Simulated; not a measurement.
# Pa2Si (antifluorite): a single-point run

Aim: a sound single-point run of Pa2Si (antifluorite). The structure is shown as the input types it.

Method: DFT PBEsol, scalar-relativistic, plane waves, PAW.

### Step 1. The starting structure

Symmetry: Fm-3m, No. 225, cubic system. Conventional cell: a = 6.554 Å, b = 6.554 Å, c = 6.554 Å, α = 90.00°, β = 90.00°, γ = 90.00°. Around Pa (site symmetry -43m) lie 4 Si at 2.84 Å. Si (site symmetry m-3m) is surrounded by 8 Pa at 2.84 Å.

The input asks for a charge of +4 e on the cell.

Coordinates:

```xyz
3
Lattice="0.0000 3.2769 3.2769 3.2769 0.0000 3.2769 3.2769 3.2769 0.0000" Properties=species:S:1:pos:R:3 pbc="T T T"
Pa    1.6384    1.6384    1.6384
Pa    4.9153    4.9153    4.9153
Si    0.0000    0.0000    0.0000
```

### Step 2. Input and run

input.yaml

```yaml
crystal:
  lattice:
    - [0.0, 3.2768851359, 3.2768851359]
    - [3.2768851359, 0.0, 3.2768851359]
    - [3.2768851359, 3.2768851359, 0.0]
  atoms:
    - { symbol: Pa, position: [0.25, 0.25, 0.25], spin: 2.0 }
    - { symbol: Pa, position: [0.75, 0.75, 0.75], spin: 2.0 }
    - { symbol: Si, position: [0.0, 0.0, 0.0] }
basis:
  ecutwfc: 420
  ecutrho_ratio: 4
kpoints:
  mp_grid: { grid: [8, 8, 8] }
hamiltonian:
  xc: pbesol
scf:
  occupations: { method: gaussian, width: 0.05 }
  max_iter: 80
output:
  forces: true
  stress: true
magnetization:
  spin_polarized: true
total_charge: 4
```

Run with:

```sh
$ dft run input.yaml --threads 4 --pin off --max-ram 4096MiB --backend cpu --events-out ev --progress --plain --runs-dir out
```

**Question.** How will this run end, and is anything wrong with its input?

The run converged and reported no error, with warnings (seeded moment not kept). It gives a pressure of 64 GPa, which is large; a structure far from rest gives such values too, whatever the setting.

The suspect setting: total_charge is 4. The net charge is not the one intended, so the run treats another number of electrons.

The test: delete total_charge (the default then holds).

Cost: of two timed runs behind this (inputs of 3 atoms), the shorter took 5.9 s of wall time and the longer 6.5 s, on 4 threads (processor not recorded). For example: PBEsol single point, 5.9 s. The program was a development build.
